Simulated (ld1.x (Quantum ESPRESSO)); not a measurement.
# Zinc: generating and testing an RRKJ potential

Do these settings give a usable potential? It is generated, then checked for transferability, scattering, ghosts and hardness.

Method: ld1.x (Quantum ESPRESSO) 7.5, PBE, scalar-relativistic.

## (1) The atom and the settings

The settings as typed:

```
element                 : zinc (Zn, Z = 30)
type                    : norm-conserving RRKJ (Kleinman–Bylander form)
frozen core             : [Ar] 3d10
valence charge          : 2
reference configuration : 4s2 4p0
partial waves           : 4s (bound): rc 1.70 bohr; 4p (bound, empty): rc 3.20 bohr; 4d channel at 0.45 Ry: rc 2.95 bohr
local potential         : all-electron potential smoothed inside 1.35 bohr (lloc = -1)
core correction         : not asked for
```

The outer shells as boxes (Hund's rule for the drawing; the calculation is spin-unpolarised):

```
[Ar] core
3d [↑↓][↑↓][↑↓][↑↓][↑↓]
4s [↑↓]
4p [  ][  ][  ]
```

The nodes and maxima of the atom's own shells, from an earlier all-electron run, set the scale for the radii.

All-electron outer shells of the reference configuration (PBE, scalar-relativistic, ld1.x):

```json
{"shell": "3p", "level (eV)": "-83.40", "outermost node (bohr)": "0.25", "outermost maximum (bohr)": "0.59"}
{"shell": "3d", "level (eV)": "-10.14", "outermost node (bohr)": "–", "outermost maximum (bohr)": "0.57"}
{"shell": "4s", "level (eV)": "-5.98", "outermost node (bohr)": "0.85", "outermost maximum (bohr)": "2.09"}
{"shell": "4p", "level (eV)": "-1.12", "outermost node (bohr)": "0.92", "outermost maximum (bohr)": "3.08"}
```

## (2) The generation run

Input file Zn.in:

```
 &input
   title='Zn', zed=30., rel=1, dft='PBE', iswitch=3,
   config='[Ar] 3d10 4s2 4p0 4d-2',
   nld=3, rlderiv=3.50, eminld=-2.0, emaxld=5.0, deld=0.02
 /
 &inputp
   pseudotype=2, tm=.false., lloc=-1, rcloc=1.35,
   nlcc=.false.,
   file_pseudopw='Zn.UPF', file_wfcaegen='ae.wfc', file_wfcncgen='nc.wfc', file_beta='beta', file_chi='chi'
 /
3
4S  1  0   2.00   0.00  1.70  1.70  0.0
4P  2  1   0.00   0.00  3.20  3.20  0.0
4D  3  2  -2.00   0.45  2.95  2.95  0.0
 &test
   configts(1)='4s2 4p0'
 /
```

Run with:

```bash
ld1.x < Zn.in > Zn.out
```

The output, Zn.out (without the banner and most projector matrices):

```text
     Program LD1 v.7.5
     --------------------------- All-electron run ----------------------------

     Zn
     scalar relativistic calculation

     atomic number is 30.00
     dft =PBE   lsd =0 sic =0 latt =0  beta=0.20 tr2=1.0E-14
     Exchange-correlation= PBE
                           (   1   4   3   4   0   0   0)
     mesh =1201 r(mesh) =  99.36527 a.u. xmin = -7.00 dx = 0.01250
     1 Ry =  13.60569312 eV, c = 137.03599908

     n l     nl                  e(Ry)          e(Ha)          e(eV)
     1 0     1S 1( 2.00)      -700.1289      -350.0645     -9525.7391
     2 0     2S 1( 2.00)       -85.1358       -42.5679     -1158.3320
     2 1     2P 1( 6.00)       -73.7947       -36.8974     -1004.0284
     3 0     3S 1( 2.00)        -9.4984        -4.7492      -129.2320
     3 1     3P 1( 6.00)        -6.1299        -3.0650       -83.4022
     3 2     3D 1(10.00)        -0.7453        -0.3726       -10.1401
     4 0     4S 1( 2.00)        -0.4394        -0.2197        -5.9784
     4 1     4P 1( 0.00)        -0.0820        -0.0410        -1.1157

     final scf error:  2.0E-15 reached in  27 iterations

     Etot =   -3592.040867 Ry,   -1796.020433 Ha,  -48872.205716 eV

     Ekin =    3649.231452 Ry,    1824.615726 Ha,   49650.323265 eV
     Encl =   -8655.752198 Ry,   -4327.876099 Ha, -117767.508157 eV
     Eh   =    1557.506062 Ry,     778.753031 Ha,   21190.949512 eV
     Exc  =    -143.026182 Ry,     -71.513091 Ha,   -1945.970336 eV

     normalization and overlap integrals

     s(1S/1S) =  1.000000  <r> =   0.0503  <r2> =    0.0034  r(max) =   0.0329
     s(2S/2S) =  1.000000  <r> =   0.2262  <r2> =    0.0604  r(max) =   0.1894
     s(2P/2P) =  1.000000  <r> =   0.1983  <r2> =    0.0482  r(max) =   0.1513
     s(3S/3S) =  1.000000  <r> =   0.6810  <r2> =    0.5360  r(max) =   0.5908
     s(3P/3P) =  1.000000  <r> =   0.7133  <r2> =    0.6015  r(max) =   0.5908
     s(3D/3D) =  1.000000  <r> =   0.9115  <r2> =    1.1324  r(max) =   0.5691
     s(4S/4S) =  1.000000  <r> =   2.6547  <r2> =    8.2934  r(max) =   2.0882
     s(4P/4P) =  1.000000  <r> =   4.3426  <r2> =   23.2889  r(max) =   3.0765

     ------------------------ End of All-electron run ------------------------

     --------------------- Generating NC pseudopotential ---------------------

      Generating local potential from pseudized AE potential:
      Matching radius rcloc =   1.3500

      Local pseudo, rcloc= 1.348 Estimated cut-off energy=    13.70 Ry

      Wfc   4S  rcut= 1.688  Estimated cut-off energy=       42.27 Ry
      This function has    0 nodes for 0 < r <    1.688

      Wfc   4P  rcut= 3.234  Estimated cut-off energy=       16.63 Ry
      This function has    0 nodes for 0 < r <    3.234

      Wfc   4D  rcut= 2.926  Estimated cut-off energy=       26.09 Ry
      This function has    0 nodes for 0 < r <    2.926

     ------------------- End of pseudopotential generation -------------------

     [... the all-electron block is printed once more ...]


     Computing logarithmic derivative in   3.50809
     Message from routine run_pseudo:
     Warning: convergence not achieved
     Computing logarithmic derivative in   3.50809
     Computing the partial wave expansion
     R is outside the sphere for l=    0 j= 0.00
     R is outside the sphere for l=    1 j= 0.00
     R is outside the sphere for l=    2 j= 0.00

     ---------------------- Testing the pseudopotential ----------------------

     Zn
     scalar relativistic calculation

     atomic number is 30.00   valence charge is  2.00
     dft =PBE   lsd =0 sic =0 latt =0  beta=0.20 tr2=1.0E-14
     mesh =1201 r(mesh) =  99.36527 xmin = -7.00 dx = 0.01250

     n l     nl             e AE (Ry)        e PS (Ry)    De AE-PS (Ry)
     1 0     4S   1( 2.00)       -0.43941       -0.43941        0.00000
     2 1     4P   1( 0.00)       -0.08200       -0.08200        0.00000

     eps = 9.0E-10  iter =201

     Etot =   -3592.040867 Ry,   -1796.020433 Ha,  -48872.205716 eV
     Etotps =    -2.025665 Ry,      -1.012833 Ha,     -27.560579 eV

     Ekin =       0.761114 Ry,       0.380557 Ha,      10.355481 eV
     Encl =      -4.157937 Ry,      -2.078969 Ha,     -56.571616 eV
     Ehrt =       1.364882 Ry,       0.682441 Ha,      18.570165 eV
     Ecxc =      -0.761343 Ry,      -0.380671 Ha,     -10.358594 eV
     Epseu=       0.767619 Ry,       0.383809 Ha,      10.443986 eV

     ---------------------- End of pseudopotential test ----------------------
```

Run time: 1.9 s. Hardware: 1 thread, shared host. (Generation and the later configuration tests together.)

All-electron and pseudo partial waves u(r) = r·R(r), from the program's wave files:

```
r (bohr)    4s AE   4s PS
   0.160   0.1671  0.0024
   0.320  -0.1011  0.0155
   0.480  -0.2739  0.0469
   0.640  -0.2173  0.1001
   0.800  -0.0533  0.1733
   0.960   0.1296  0.2606
   1.120   0.2923  0.3538
   1.280   0.4224  0.4441
   1.440   0.5191  0.5237
   1.600   0.5864  0.5866
   1.760   0.6292  0.6292
   1.920   0.6521  0.6521
   2.080   0.6595  0.6595
   2.240   0.6548  0.6548
   2.400   0.6410  0.6410
   2.560   0.6204  0.6204
   2.720   0.5950  0.5950
   2.880   0.5663  0.5663
   3.040   0.5356  0.5356
   3.200   0.5038  0.5038
   3.360   0.4718  0.4718
   3.520   0.4401  0.4401
   3.680   0.4093  0.4093
   3.840   0.3795  0.3795
   4.000   0.3510  0.3510
   4.160   0.3240  0.3240
```

## (3) Testing the new file in other configurations

Input file Zn.test.in:

```
 &input
   title='Zn', zed=30., rel=1, dft='PBE', iswitch=2,
   config='[Ar] 3d10 4s2 4p0 4d-2'
 /
 &test
   file_pseudo='Zn.UPF', nconf=6,
   configts(1)='4s2 4p0',
   configts(2)='4s1 4p0',
   configts(3)='4s1.5 4p0',
   configts(4)='4s1 4p1',
   configts(5)='4s0 4p2',
   configts(6)='4s0 4p1'
 /
```

Run with:

```bash
ld1.x < Zn.test.in > Zn.test.out
```

Zn.test.out, the pseudopotential blocks, each with the warnings that came before it:

```text
     Warning: convergence not achieved
     ---------------------- Testing the pseudopotential ----------------------

     Zn
     scalar relativistic calculation

     atomic number is 30.00   valence charge is  2.00
     dft =PBE   lsd =0 sic =0 latt =0  beta=0.20 tr2=1.0E-14
     mesh =1201 r(mesh) =  99.36527 xmin = -7.00 dx = 0.01250

     n l     nl             e AE (Ry)        e PS (Ry)    De AE-PS (Ry)
     1 0     4S   1( 2.00)       -0.43941       -0.43941        0.00000
     2 1     4P   1( 0.00)       -0.08200       -0.08200        0.00000

     eps = 1.5E-09  iter =201

     Etot =   -3592.040867 Ry,   -1796.020433 Ha,  -48872.205716 eV
     Etotps =    -2.025665 Ry,      -1.012833 Ha,     -27.560579 eV

     Ekin =       0.761114 Ry,       0.380557 Ha,      10.355481 eV
     Encl =      -4.157937 Ry,      -2.078969 Ha,     -56.571616 eV
     Ehrt =       1.364882 Ry,       0.682441 Ha,      18.570165 eV
     Ecxc =      -0.761343 Ry,      -0.380671 Ha,     -10.358594 eV
     Epseu=       0.767619 Ry,       0.383809 Ha,      10.443986 eV

     ---------------------- End of pseudopotential test ----------------------

     BEWARE! Errors in PS-KS equations
     Warning: n=1, l=0 expected 0 nodes, found 1
     ---------------------- Testing the pseudopotential ----------------------

     Zn
     [...]
     n l     nl             e AE (Ry)        e PS (Ry)    De AE-PS (Ry)
     1 0     4S   1( 1.00)       -1.02881       -1.15264        0.12383  !
     2 1     4P   1( 0.00)       -0.57164       -0.74313        0.17149  !

     eps = 8.1E-27  iter =  4

     Etot =   -3591.314101 Ry,   -1795.657050 Ha,  -48862.317563 eV
     Etotps =    -1.152636 Ry,      -0.576318 Ha,     -15.682405 eV
     dEtot_ae =       0.726766 Ry
     dEtot_ps =       0.873030 Ry,   Delta E=      -0.146264 Ry

     [...]
     ---------------------- End of pseudopotential test ----------------------

     BEWARE! Errors in PS-KS equations
     Warning: n=2, l=1 expected 0 nodes, found 1
     ---------------------- Testing the pseudopotential ----------------------

     Zn
     [...]
     n l     nl             e AE (Ry)        e PS (Ry)    De AE-PS (Ry)
     1 0     4S   1( 1.50)       -0.72323       -0.72323        0.00000
     2 1     4P   1( 0.00)       -0.31180       -0.31180        0.00000

     eps = 4.0E-28  iter =  3

     Etot =   -3591.751244 Ry,   -1795.875622 Ha,  -48868.265197 eV
     Etotps =    -1.084849 Ry,      -0.542425 Ha,     -14.760123 eV
     dEtot_ae =       0.289623 Ry
     dEtot_ps =       0.940816 Ry,   Delta E=      -0.651193 Ry

     [...]
     ---------------------- End of pseudopotential test ----------------------

     BEWARE! Errors in PS-KS equations
     ---------------------- Testing the pseudopotential ----------------------

     Zn
     [...]
     n l     nl             e AE (Ry)        e PS (Ry)    De AE-PS (Ry)
     1 0     4S   1( 1.00)       -0.54398       -0.63048        0.08649  !
     2 1     4P   1( 1.00)       -0.15440       -0.63279        0.47839  !

     eps = 5.1E-15  iter = 57

     Etot =   -3591.667036 Ry,   -1795.833518 Ha,  -48867.119490 eV
     Etotps =    -1.475702 Ry,      -0.737851 Ha,     -20.077948 eV
     dEtot_ae =       0.373831 Ry
     dEtot_ps =       0.549963 Ry,   Delta E=      -0.176132 Ry

     [...]
     ---------------------- End of pseudopotential test ----------------------

     ---------------------- Testing the pseudopotential ----------------------

     Zn
     [...]
     n l     nl             e AE (Ry)        e PS (Ry)    De AE-PS (Ry)
     1 0     4S   1( 0.00)       -0.62419       -0.62419        0.00000
     2 1     4P   1( 2.00)       -0.21038       -0.21351        0.00314

     eps = 2.5E-16  iter = 14

     Etot =   -3591.264871 Ry,   -1795.632436 Ha,  -48861.647761 eV
     Etotps =    -1.261415 Ry,      -0.630707 Ha,     -17.162425 eV
     dEtot_ae =       0.775995 Ry
     dEtot_ps =       0.764250 Ry,   Delta E=       0.011745 Ry

     [...]
     ---------------------- End of pseudopotential test ----------------------

     ---------------------- Testing the pseudopotential ----------------------

     Zn
     [...]
     n l     nl             e AE (Ry)        e PS (Ry)    De AE-PS (Ry)
     1 0     4S   1( 0.00)       -1.11084       -1.28795        0.17710  !
     2 1     4P   1( 1.00)       -0.63824       -0.63279       -0.00545  !

     eps = 9.3E-15  iter = 12

     Etot =   -3590.849298 Ry,   -1795.424649 Ha,  -48855.993599 eV
     Etotps =    -0.845227 Ry,      -0.422613 Ha,     -11.499894 eV
     dEtot_ae =       1.191569 Ry
     dEtot_ps =       1.180439 Ry,   Delta E=       0.011130 Ry

     [...]
     ---------------------- End of pseudopotential test ----------------------
```

3 tests gave no usable energy difference (4s1 4p0; 4s1.5 4p0; 4s1 4p1).

Energies count from the reference configuration 4s2 4p0; the error is all-electron less pseudo.

```csv
valence configuration,charge,ΔE all-electron (eV),error AE − PS (meV)
4s0 4p2,0,10.558,+160
4s0 4p1,+1,16.212,+151
```

## (4) Scattering by logarithmic derivatives

Taken from the files of the generation run. The phase is arctan(r·u′/u) with u = r·R, unwrapped, with energies in Ry. A pole is an energy at which the radial function vanishes at the test radius. The pseudo phase is shifted by a multiple of π to meet the all-electron one at the reference energy. Levels narrower than the energy grid can be missing from the poles. The last column is the largest difference on the grid between −1 and +1 Ry.

| channel | radius (bohr) | reference (Ry) | poles AE | poles PS | window around the reference with phases within 0.05 rad (Ry) | largest difference near zero (rad) |
| --- | --- | --- | --- | --- | --- | --- |
| s | 3.51 | -0.44 | -0.07, 3.62 | -0.75, -0.06, 3.64 | -0.7 to 1.3 | 3.110 |
| p | 3.51 | -0.08 | 0.66, 4.44 | 0.65, 3.24 | below 1.6 | 0.006 |
| d | 3.51 | 0.45 | -0.73, 1.96 | 1.60, 4.17 | -0.6 to 0.8 | 3.028 |

Phases (rad) along the scan:

```
E (Ry)    s AE    s PS    p AE    p PS
 -2.00   1.339   4.481   1.356   1.356
 -1.52   1.284   4.426   1.318   1.318
 -1.04   1.145   4.284   1.249   1.248
 -0.56  -0.212  -0.207   1.064   1.064
 -0.08  -1.562  -1.561  -0.244  -0.244
  0.40  -1.749  -1.745  -1.440  -1.442
  0.88  -1.940  -1.930  -1.643  -1.649
  1.36  -2.574  -2.515  -1.783  -1.807
  1.84  -4.115  -4.076  -2.049  -2.243
  2.32  -4.491  -4.481  -3.382  -4.170
  2.80  -4.613  -4.608  -4.365  -4.582
  3.28  -4.679  -4.676  -4.561  -4.722
  3.76  -4.726  -4.724  -4.644  -4.884
  4.24  -4.767  -4.766  -4.695  -6.363
  4.72  -4.814  -4.815  -4.736  -7.646
```

## (5) Cutoff and ghost test in a Bessel basis

A separate test, outside the generator: the pseudo-atom's Hamiltonian at the reference potential is diagonalised in spherical Bessel functions j_l(qr) that vanish at 20 bohr, with q² up to the cutoff.

All-electron valence levels (Ry): 4s -0.4394, 4p -0.0820. The lowest levels of each channel (Ry) by cutoff; the last column sums, over occupied levels, occupation times the distance from the level at 400 Ry. A positive value at high cutoff is not a bound level.

```
cutoff (Ry)     s #1     s #2     p #1    d #1    f #1  Σ f·Δε (mRy)
          8  -0.4332   0.0045  -0.0816  0.0664  0.1145          12.5
         10  -0.4366   0.0044  -0.0819  0.0664  0.1145           5.6
         12  -0.4384   0.0044  -0.0819  0.0664  0.1145           2.1
         15  -0.4391   0.0044  -0.0820  0.0664  0.1145           0.7
         18  -0.4394   0.0041  -0.0820  0.0664  0.1145           0.1
         21  -0.4394  -0.0301  -0.0820  0.0664  0.1145           0.0
        400  -0.7562  -0.4394  -0.0820  0.0664  0.1145           0.0
```

The sum stays within 10 mRy from 10 Ry and within 1 mRy from 15 Ry. The sum leaves out empty levels, which can need more. Ghost test: ghost state, bound below the all-electron valence or empty levels of the same l: s at -10.3 eV.

## (6) Summary of results

| quantity | value |
| --- | --- |
| cutoffs for 10 and 1 mRy, occupied levels | 10 Ry and 15 Ry |
| bound ghosts | s at -10.29 eV |
| largest test error (AE − PS) | +160 meV, for 4s0 4p2 (3 tests unsolved) |
| largest phase difference near zero energy, channels read | 3.110 rad |

**Reading.** A bound ghost (s) makes it unfit for use: electrons can fall into a state that the atom doesn't have. By total energies transferability is poor: the largest error is 160 meV on 10.6 eV, for 4s0 4p2. Of the tests 3 gave no usable energy difference, which is a warning in itself. The potential is soft on the atom at that tolerance: the looser tolerance needs 10 Ry. Of the channels read, s scatters worst near zero energy, by up to 3.11 rad. A step near π is an extra or missing state, not a misfit of shape. The pseudo curves have a pole with no partner nearby in the atom's: s at -0.75 Ry. All of this concerns the isolated atom, not yet a solid.
